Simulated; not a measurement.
# SnTe3Pt2: one candidate of a structure search, part 2 of 2

Aim: relax a trial structure of SnTe3Pt2 and see where it ends.

DFT PBE, scalar-relativistic, plane waves, PAW.

## (4) Full relaxation

The end of the coarse run is made exact in the group found at a tolerance of 0.06 Å and reduced to its primitive cell.

input.yaml

```yaml
crystal:
  lattice:
    - [4.8896211692, 0.0, 0.0]
    - [0.0, 4.8896211692, 0.0]
    - [0.0, 0.0, 8.9355699303]
  atoms:
    - { symbol: Sn, position: [0.0, 0.0, 0.0] }
    - { symbol: Te, position: [0.0, 0.0, 0.3425461474] }
    - { symbol: Te, position: [0.0, 0.0, 0.6574538526] }
    - { symbol: Te, position: [0.5, 0.5, 0.5] }
    - { symbol: Pt, position: [0.0, 0.5, 0.0] }
    - { symbol: Pt, position: [0.5, 0.0, 0.0] }
basis:
  ecutwfc: 420
kpoints:
  mp_grid: { grid: [8, 8, 4] }
hamiltonian:
  xc: pbe
scf:
  occupations: { method: gaussian, width: 0.1 }
output:
  forces: true
  stress: true
  eigenvalues: true
  write_density: true
  write_potential: true
  elf: true
  volumetric_format: npy
relax:
  adjacent_minimum: "off"
  f_tol: 0.01
  max_steps: 80
  cell: { stress_tol: 0.05 }
```

Run with:

```sh
$ dft run input.yaml --threads 1 --pin off --max-ram 2560MiB --backend cpu --events-out ev --progress --plain --runs-dir out
```

What it wrote:

```text
Warning: RAYON_NUM_THREADS=1 ignored (pool sized by the plan → 1); use --threads N
Engine: dft, x86_64-unknown-linux-gnu
Pseudopotentials: kind: paw
Pseudopotential: Sn, paw, valence charge 14, recommended cutoff 420 eV (normal), Sn.paw
Pseudopotential: Te, paw, valence charge 16, recommended cutoff 420 eV (normal), Te.paw
Pseudopotential: Pt, paw, valence charge 18, recommended cutoff 420 eV (normal), Pt.paw
Functional definition: PBE
  parameter kappa = 0.804
  parameter beta = 0.06672455060314922
  exchange = pbe_x(kappa = kappa, mu = beta*pi^2/3)
  correlation = pbe_c(beta = beta)
Crystal: 6 atoms, lattice volume = 213.635 Å³
Basis set: ecut = 420 eV, 4177 PW (Γ), exchange–correlation on 72×72×120 points (8 copies of the dense FFT grid, shifted against one another)
Bands: 59, of which v1, the nominal top of the filled ones, is band 49 counted from 1 (48 counted from 0)
Symmetry: 16 space group operations
Space group: P4/mmm (ITA 123), of the structure as read, at distance tolerance 6.0e-5 Å
k-points: 45 of 256
Non-local potential: Sn, projectors of the file, l = 0: 2, l = 1: 2, l = 2: 2, l = 3: 2
Non-local potential: Te, projectors of the file, l = 0: 2, l = 1: 2, l = 2: 2, l = 3: 2
Non-local potential: Pt, projectors of the file, l = 0: 3, l = 1: 2, l = 2: 2, l = 3: 1
PAW form: soft (Blöchl's): semilocal exchange-correlation on the pseudo side does not see the compensation charge
PAW one-centre angular grid: Sn, 590 points (default); XC on 64 Gauss nodes
PAW one-centre angular grid: Te, 590 points (default); XC on 64 Gauss nodes
PAW one-centre angular grid: Pt, 590 points (default); XC on 64 Gauss nodes
Initial density: superposition of atomic densities (neutral atoms: chi_scale 0, normalization atom), corrected by the library's trained network
Initial wavefunctions: pseudopotential atomic-orbital guess
Functional: x = pbe(κ = 0.804, μ = 0.2195149727645171), c = pbe(β = 0.06672455060314922)
SCF iter   1: F=—  HF=-52004.771856 eV  |F-HF|=—  |Δ(HF+E_count)|=         —  Δρ=4.56e-3  dr2=5.84e-2  ethr=1.77e-3  ⟨swp⟩=7.6  Hψ=10497  notcnv=0  defer=25
preconditioner: auto → LDOS  [metal: Δε(μ)=0.021 eV  Ē_g=6.843 eV  σ=0.100 eV  W_gap=0.12  n_scr=46 (ndim 8)  ℏωp=16.5 eV  f_vac=0.114  D(μ)=4.11/eV (n_scr^D=20)  β→1.0]
SCF iter   2: F=—  HF=-52004.770586 eV  |F-HF|=—  |Δ(HF+E_count)|=   1.27e-3  Δρ=2.79e-3  dr2=2.05e-2  ethr=5.96e-5  ⟨swp⟩=2.0  Hψ=5182  notcnv=0  defer=115
SCF iter   3: F=—  HF=-52004.766220 eV  |F-HF|=—  |Δ(HF+E_count)|=   4.37e-3  Δρ=8.04e-4  dr2=1.98e-3  ethr=2.09e-5  ⟨swp⟩=2.0  Hψ=4446  notcnv=0  defer=115
SCF iter   4: F=—  HF=-52004.765892 eV  |F-HF|=—  |Δ(HF+E_count)|=   3.28e-4  Δρ=1.63e-4  dr2=7.03e-5  ethr=2.03e-6  ⟨swp⟩=2.0  Hψ=4351  notcnv=0  defer=115
SCF iter   5: F=—  HF=-52004.765939 eV  |F-HF|=—  |Δ(HF+E_count)|=   4.70e-5  Δρ=5.30e-5  dr2=6.23e-6  ethr=7.18e-8  ⟨swp⟩=2.8  Hψ=4620  notcnv=0  defer=115
SCF iter   6: F=—  HF=-52004.765942 eV  |F-HF|=—  |Δ(HF+E_count)|=   2.81e-6  Δρ=1.89e-5  dr2=9.31e-7  ethr=6.36e-9  ⟨swp⟩=2.0  Hψ=4354  notcnv=0  defer=115
SCF iter   7: F=-52004.765943 eV  HF=-52004.765943 eV  |F-HF|=4.79e-8  |Δ(HF+E_count)|=   3.59e-7  Δρ=5.43e-6  dr2=4.74e-8  ethr=1.02e-10  ⟨swp⟩=14.8  Hψ=19935  notcnv=0
SCF 1 converged in 7 iterations: F = -52004.765943 eV  dr2 = 4.74e-8
relax step   1: F+E_penalty+E_count = -52004.76594268 eV  Δ(F+E_penalty+E_count) = +0.000e0 eV  max|allowed force component| = 1.346e-1 eV/Å  Δτ_max = 0.0000 Å  P = -0.097 GPa  Ω = 213.635 Å³  (7 SCF iters, dr2 threshold 1.00e-7 eV, accepted)
Crystal: 6 atoms, lattice volume = 213.354 Å³
Basis set: ecut = 420 eV, 4169 PW (Γ), exchange–correlation on 72×72×120 points (8 copies of the dense FFT grid, shifted against one another)
Initial density: handed on by an earlier stage of this run
Initial wavefunctions: those handed on with the density
iter 1 solved again at ethr=2.74e-7 eV; its pass at ethr=3.10e-3 eV (dr2=2.68e-4 eV) is discarded
SCF iter   1: F=—  HF=-52004.767839 eV  |F-HF|=—  |Δ(HF+E_count)|=         —  Δρ=3.13e-4  dr2=2.54e-4  ethr=2.74e-7  ⟨swp⟩=3.0  Hψ=11761  notcnv=0
preconditioner: auto → LDOS  [metal: Δε(μ)=0.010 eV  Ē_g=6.860 eV  σ=0.100 eV  W_gap=0.06  n_scr=46 (ndim 8)  ℏωp=16.5 eV  f_vac=0.108  D(μ)=4.02/eV (n_scr^D=20)  β→1.0]
SCF iter   2: F=—  HF=-52004.767789 eV  |F-HF|=—  |Δ(HF+E_count)|=   5.03e-5  Δρ=1.19e-4  dr2=5.16e-5  ethr=2.59e-7  ⟨swp⟩=2.0  Hψ=4443  notcnv=0
SCF iter   3: F=—  HF=-52004.767784 eV  |F-HF|=—  |Δ(HF+E_count)|=   5.10e-6  Δρ=6.12e-5  dr2=1.11e-5  ethr=5.27e-8  ⟨swp⟩=2.0  Hψ=4493  notcnv=0
SCF iter   4: F=-52004.767781 eV  HF=-52004.767781 eV  |F-HF|=1.72e-7  |Δ(HF+E_count)|=   3.30e-6  Δρ=1.06e-5  dr2=3.49e-7  ethr=6.12e-10  ⟨swp⟩=10.8  Hψ=21143  notcnv=0
SCF 2 converged in 4 iterations: F = -52004.767781 eV  dr2 = 3.49e-7
relax step   2: F+E_penalty+E_count = -52004.76778065 eV  Δ(F+E_penalty+E_count) = -1.838e-3 eV  max|allowed force component| = 2.831e-2 eV/Å  Δτ_max = 0.0103 Å  P = +0.020 GPa  Ω = 213.354 Å³  energy of the carried Pulay correction = +7.003e-5 eV  (4 SCF iters, dr2 threshold 6.00e-7 eV, accepted)
Crystal: 6 atoms, lattice volume = 213.924 Å³
iter 1 solved again at ethr=3.91e-7 eV; its pass at ethr=3.10e-3 eV (dr2=3.83e-4 eV) is discarded
SCF iter   1: F=—  HF=-52004.768067 eV  |F-HF|=—  |Δ(HF+E_count)|=         —  Δρ=2.74e-4  dr2=3.28e-4  ethr=3.91e-7  ⟨swp⟩=3.0  Hψ=12347  notcnv=0
preconditioner: auto → LDOS  [metal: Δε(μ)=0.020 eV  Ē_g=6.851 eV  σ=0.100 eV  W_gap=0.11  n_scr=46 (ndim 8)  ℏωp=16.5 eV  f_vac=0.110  D(μ)=3.91/eV (n_scr^D=20)  β→1.0]
SCF iter   2: F=—  HF=-52004.768010 eV  |F-HF|=—  |Δ(HF+E_count)|=   5.68e-5  Δρ=1.66e-4  dr2=8.84e-5  ethr=3.35e-7  ⟨swp⟩=2.0  Hψ=4502  notcnv=0
SCF iter   3: F=—  HF=-52004.767976 eV  |F-HF|=—  |Δ(HF+E_count)|=   3.44e-5  Δρ=7.57e-5  dr2=1.87e-5  ethr=9.02e-8  ⟨swp⟩=2.0  Hψ=4505  notcnv=0
SCF iter   4: F=—  HF=-52004.768001 eV  |F-HF|=—  |Δ(HF+E_count)|=   2.52e-5  Δρ=1.62e-5  dr2=1.17e-6  ethr=1.91e-8  ⟨swp⟩=2.0  Hψ=4476  notcnv=0
SCF iter   5: F=-52004.768001 eV  HF=-52004.768001 eV  |F-HF|=1.68e-9  |Δ(HF+E_count)|=   1.37e-7  Δρ=4.64e-6  dr2=4.52e-8  ethr=5.11e-11  ⟨swp⟩=9.8  Hψ=20199  notcnv=0
SCF 3 converged in 5 iterations: F = -52004.768001 eV  dr2 = 4.52e-8
relax step   3: F+E_penalty+E_count = -52004.76800097 eV  Δ(F+E_penalty+E_count) = -2.203e-4 eV  max|allowed force component| = 3.878e-3 eV/Å  Δτ_max = 0.0071 Å  P = -0.013 GPa  Ω = 213.924 Å³  energy of the carried Pulay correction = -7.197e-5 eV  (5 SCF iters, dr2 threshold 5.01e-8 eV, accepted)
Initial wavefunctions: pseudopotential atomic-orbital guess (no wavefunctions were taken with the density)
iter 1 solved again at ethr=2.30e-7 eV; its pass at ethr=3.10e-3 eV (dr2=2.25e-4 eV) is discarded
SCF iter   1: F=—  HF=-52004.767770 eV  |F-HF|=—  |Δ(HF+E_count)|=         —  Δρ=5.72e-5  dr2=1.93e-7  ethr=2.30e-7  ⟨swp⟩=3.9  Hψ=17527  notcnv=0
preconditioner: auto → LDOS  [metal: Δε(μ)=0.019 eV  Ē_g=6.851 eV  σ=0.100 eV  W_gap=0.11  n_scr=46 (ndim 8)  ℏωp=16.5 eV  f_vac=0.110  D(μ)=3.93/eV (n_scr^D=20)  β→1.0]
SCF iter   2: F=—  HF=-52004.768054 eV  |F-HF|=—  |Δ(HF+E_count)|=   2.84e-4  Δρ=4.68e-6  dr2=7.52e-8  ethr=1.97e-10  ⟨swp⟩=3.0  Hψ=5511  notcnv=0
SCF iter   3: F=—  HF=-52004.768054 eV  |F-HF|=—  |Δ(HF+E_count)|=   5.13e-8  Δρ=3.46e-6  dr2=3.45e-8  ethr=7.68e-11  ⟨swp⟩=2.0  Hψ=4754  notcnv=0
SCF iter   4: F=—  HF=-52004.768054 eV  |F-HF|=—  |Δ(HF+E_count)|=   3.03e-8  Δρ=1.30e-6  dr2=4.96e-9  ethr=3.52e-11  ⟨swp⟩=2.0  Hψ=3012  notcnv=0
SCF iter   5: F=—  HF=-52004.768054 eV  |F-HF|=—  |Δ(HF+E_count)|=   1.24e-8  Δρ=3.50e-7  dr2=3.15e-10  ethr=5.06e-12  ⟨swp⟩=2.0  Hψ=3168  notcnv=0
SCF iter   6: F=-52004.768054 eV  HF=-52004.768054 eV  |F-HF|=7.28e-12  |Δ(HF+E_count)|=   1.18e-9  Δρ=3.97e-8  dr2=2.53e-12  ethr=1.00e-12  ⟨swp⟩=7.7  Hψ=14084  notcnv=0
SCF 4 converged in 6 iterations: F = -52004.768054 eV  dr2 = 2.53e-12
relax step   4: F+E_penalty+E_count = -52004.76805407 eV  Δ(F+E_penalty+E_count) = -5.311e-5 eV  max|allowed force component| = 3.883e-3 eV/Å  Δτ_max = 0.0000 Å  P = -0.013 GPa  Ω = 213.924 Å³  stress off target by 1.70e-2 GPa  SCF on the basis re-selected at this cell (its energy is not comparable with the rows above)  (6 SCF iters)
basis re-selected at this cell: Δ(F+E_penalty+E_count) = -5.311e-5 eV, ΔP = -0.000 GPa vs the last step (what re-selecting the basis moved, of the pressure what is left beyond the Pulay correction that the steps carried, after the strain that the cell walked since its last selection, with what the two solves' SCF thresholds leave and, on support functions, any second-order correction that the steps lacked; it is no measure of the basis error at this ecutwfc). This SCF's stress stands 1.70e-2 GPa from its target on what of the cell is left free (relax.cell.stress_tol is 5.00e-2 GPa) and its largest allowed force component is 3.88e-3 eV/Å (relax.f_tol is 1.00e-2 eV/Å): within both
SCF converged after 6 iterations
Free energy (F): -52004.768054 eV
Harris-Foulkes:  -52004.768054 eV  (|F-HF|=7.28e-12)
Internal energy: -52004.748406 eV  (E = F + TS)
E sigma→0 (E₀):  -52004.758230 eV
Entropy (-TS):   -0.019648 eV (-3.275 meV/atom)
Fermi energy:    6.836802 eV
--- Per-component energies (eV) ---
  E_band       = -1791.423403
  E_kinetic    = 2002.600702
  E_local      = -12058.426016  (includes V_loc(G=0)·N_el)
  E_nonlocal   = -558.194437
  E_hartree    = 5952.010295
  E_xc         = -1271.074645
  E_vxc        = -1003.059382  (∫ρ·V_xc dr)
  E_paw        = -37035.358772  (= ΣΔE_a)
  E_vpaw       = -2078.364625  (= ΣTr[D̂ρ^β])
  E_aug_tail   = -0.000138  (compensation charges beyond the density's cutoff)
  E_ewald      = -9036.305395
  E_smearing   = -0.019648  (= −TS)
  E_closure    = -0.000000  (closes the sum)
  Σ components = -52004.768054   (vs F -52004.768054, Δ=0.00e0)
--- Forces (eV/Å), atoms counted from 1 ---
  atom   1  Sn    -0.00000000    -0.00000000     0.00000000
  atom   2  Te     0.00000000     0.00000000    -0.00388348
  atom   3  Te    -0.00000000     0.00000000     0.00388348
  atom   4  Te    -0.00000000     0.00000000     0.00000000
  atom   5  Pt     0.00000000    -0.00000000     0.00000000
  atom   6  Pt     0.00000000    -0.00000000     0.00000000
  max |Σ_I F_I| component: 2.71e-20 eV/Å
--- Stress (GPa, compression-positive) ---
       -0.017029       0.000000       0.000000
        0.000000      -0.017029       0.000000
        0.000000       0.000000      -0.005675
  P = ⅓ Tr σ = -0.0132 GPa (-0.132 kbar)
--- Band table (eV; the first three rows and the last of 45) ---
  k-point 0: bands = ["-90.0120", "-90.0114", "-44.7656", "-44.7656", "-44.1527", "-44.1527", "-44.0156", "-44.0129", "-30.2899", "-30.1954", "-30.1954", "-30.1586", "-30.1567", "-30.1567", "-30.0750", "-30.0718", "-30.0714", "-30.0679", "-29.8752", "-29.8714", "-29.8377", "-29.8377", "-29.8300", "-14.3875", "-14.3268", "-14.1784", "-14.1784", "-14.1098", "-5.2705", "-3.0840", "-3.0164", "-2.2314", "3.5146", "4.0779", "4.1160", "4.1160", "4.6180", "4.7822", "4.7822", "5.3719", "5.3750", "6.0088", "6.0088", "6.0255", "6.0556", "6.0900", "6.1509", "6.6055", "6.6055", "6.7733", "6.7733", "7.8483", "7.8483", "9.1123", "11.1020", "11.1929", "11.6488", "12.4760", "13.0819"]
  k-point 1: bands = ["-90.0120", "-90.0114", "-44.7656", "-44.7656", "-44.1527", "-44.1527", "-44.0156", "-44.0129", "-30.2899", "-30.1954", "-30.1954", "-30.1587", "-30.1567", "-30.1567", "-30.0750", "-30.0718", "-30.0714", "-30.0679", "-29.8752", "-29.8714", "-29.8377", "-29.8377", "-29.8300", "-14.3875", "-14.3268", "-14.1784", "-14.1784", "-14.1098", "-5.2485", "-3.3788", "-2.9231", "-1.9353", "2.9504", "4.0780", "4.0885", "4.0885", "4.5538", "4.8863", "4.8863", "5.3720", "5.5027", "5.8980", "6.0068", "6.0068", "6.0572", "6.1509", "6.1753", "6.1753", "7.1521", "7.2087", "7.2087", "7.7949", "7.7949", "9.1325", "10.6711", "10.8571", "11.3345", "12.5251", "13.0492"]
  k-point 2: bands = ["-90.0120", "-90.0114", "-44.7656", "-44.7656", "-44.1527", "-44.1527", "-44.0156", "-44.0129", "-30.2898", "-30.1954", "-30.1954", "-30.1587", "-30.1567", "-30.1567", "-30.0750", "-30.0718", "-30.0714", "-30.0679", "-29.8751", "-29.8714", "-29.8377", "-29.8377", "-29.8300", "-14.3875", "-14.3268", "-14.1784", "-14.1784", "-14.1098", "-5.2249", "-3.5459", "-2.9084", "-1.6745", "2.5051", "4.0649", "4.0649", "4.0780", "4.5255", "5.0119", "5.0119", "5.3721", "5.4999", "5.9132", "5.9132", "5.9628", "6.0130", "6.0130", "6.0588", "6.1509", "7.5369", "7.5369", "7.6478", "7.6478", "8.9179", "8.9712", "9.1546", "10.6784", "11.3544", "12.1267", "13.8611"]
  k-point 44: bands = ["-90.0115", "-90.0115", "-44.7820", "-44.7617", "-44.1626", "-44.1433", "-44.0144", "-44.0144", "-30.2897", "-30.1954", "-30.1954", "-30.1586", "-30.1567", "-30.1567", "-30.0747", "-30.0717", "-30.0712", "-30.0680", "-29.8749", "-29.8717", "-29.8378", "-29.8378", "-29.8299", "-14.2671", "-14.2198", "-14.1664", "-14.1664", "-14.0854", "-4.8069", "-3.2328", "-3.0768", "0.3210", "1.6721", "1.6721", "2.1244", "3.1085", "3.1085", "4.7564", "4.7564", "4.9559", "5.2024", "5.2024", "5.3610", "5.3918", "5.8682", "6.2803", "6.4908", "6.4908", "7.4282", "7.4282", "7.7778", "7.7778", "8.9682", "9.1439", "11.3095", "11.3095", "11.6370", "13.0949", "15.2249"]
--- Relaxed structure (3 steps of the walk, 3 accepted, 1 SCFs on fresh bases) ---
  F+E_penalty+E_count = -52004.76805407 eV   max|allowed force component| = 3.883e-3 eV/Å   (the final SCF, on the basis selected at the relaxed cell)
  cell:  # Å, volume = 213.9242 Å³
    - [4.887871356599903, -1.7328095084773804e-33, 2.485990914150787e-33]
    - [-1.7328095084773804e-33, 4.887871356599903, 8.664047542386902e-34]
    - [4.525047987055044e-33, 1.5833169895063373e-33, 8.954068825030378]
  atoms:
    - { symbol: Sn, position: [1.4394871226220637e-34, 1.8078532492180543e-36, 4.853421464741886e-20] }
    - { symbol: Te, position: [-8.284070810778616e-35, 1.3462736962262262e-36, 0.34449457072929573] }
    - { symbol: Te, position: [-2.3423880148911083e-34, 1.3462736962262904e-36, 0.6555054292707043] }
    - { symbol: Te, position: [0.5, 0.5, 0.5] }
    - { symbol: Pt, position: [9.240566217811716e-35, 0.5, 4.8534214647418855e-20] }
    - { symbol: Pt, position: [0.5, -8.193037065605204e-36, 4.853421464741886e-20] }
```

Wall time 3.4 min (1 thread of Intel Xeon at 2.70GHz, shared host); peak memory 0.76 GiB.

Step by step:

```csv
step,E - E(step 1) (eV/cell),largest force component (eV/Å),pressure (GPa),volume (Å³)
1,0.0000,0.1346,-0.10,213.64
2,-0.0018,0.0283,0.02,213.35
3,-0.0021,0.0039,-0.01,213.92
4,-0.0021,0.0039,-0.01,213.92
```

Step 1 is the start. Step 4 repeats the geometry before it on a plane-wave basis chosen anew for that cell, so its energy need not be comparable with the rows above.

|  | before | after | change |
| --- | --- | --- | --- |
| a (Å) | 4.890 | 4.888 | 0.0 % |
| b (Å) | 4.890 | 4.888 | 0.0 % |
| c (Å) | 8.936 | 8.954 | +0.2 % |
| volume (Å³/atom) | 35.61 | 35.65 | +0.1 % |
| shortest distance (Å) | 2.445 | 2.444 | 0.0 % |
| space group (0.01 Å) | P4/mmm | P4/mmm | same |

Forces and stress were held to the start's 16 operations: a distortion of lower symmetry was not tested.

Density in a lattice plane of the grid's cell (edges 4.89 and 8.95 Å, at 0.000 of the third edge), which holds Sn and Te and Pt.

Ten even steps from ' ' (0.02 e/Å³) to '@' (16.90 e/Å³):
```
--::      ..--==--..      ::
                            
                            
                            
                            
++--                      --
@@**..                  ..**
--::                      ::
                            
                            
                            
--::                      ::
@@**..                  ..**
++--                      --
                            
                            
                            
                            
--::      ..--==--..      ::
@@++..    ::++**++::    ..++
```
Columns run along the first of these edges and rows up along the second, over one cell in 14 and 20 even steps from the bottom left corner. Atoms in the plane (fractional): Sn at (0.00, 0.00), Te at (1.00, 0.34), Te at (1.00, 0.66), Pt at (0.50, 0.00).

ELF in the same plane.

Ten even steps from '0' (0.00) to '9' (0.68):
```
01344699964431
44444466644444
33332344432333
77631111111367
67886100016887
02699400049962
00589510159850
13688300038863
66763100013676
88641000001468
66763100013676
13688300038863
00589510159850
02699400049962
67886100016887
77631111111367
33332344432333
44444466644444
01344699964431
00244899984420
```
Columns run along the first of these edges and rows up along the second, over one cell in 14 and 20 even steps from the bottom left corner. Atoms in the plane (fractional): Sn at (0.00, 0.00), Te at (1.00, 0.34), Te at (1.00, 0.66), Pt at (0.50, 0.00).

Both are smooth fields of the valence electrons: close to the nuclei they are not physical.

The highest ELF values outside the cores: 0.71 beside Te, off the lines to its neighbours, 1.3 Å from Te; 0.61 on the Te–Te line, 1.3 Å from Te.

## (5) What came out

What follows sums up all 2 parts. Changes of volume or cell count from the first structure of part 1.

| quantity | value |
| --- | --- |
| symmetry at the end (tolerance 0.05 Å) | space group P4/mmm (No. 123) |
| conventional cell | a = 4.888 Å, b = 4.888 Å, c = 8.954 Å, α = 90.00°, β = 90.00°, γ = 90.00° |
| volume | 35.65 Å³/atom |
| energy over the elements, grey Sn | +0.89 eV/atom |
| gap on the mesh | none (metal) |

**Reading.** The space group P4/mmm (No. 123) is kept, and the volume per atom grows by 32.3 % from the first guess. The formation energy is positive, so the separate elements lie lower. No finished test with a distortion of lower symmetry is shown, so the end may be a saddle point. Spin-orbit coupling is left out for Pt, Te.
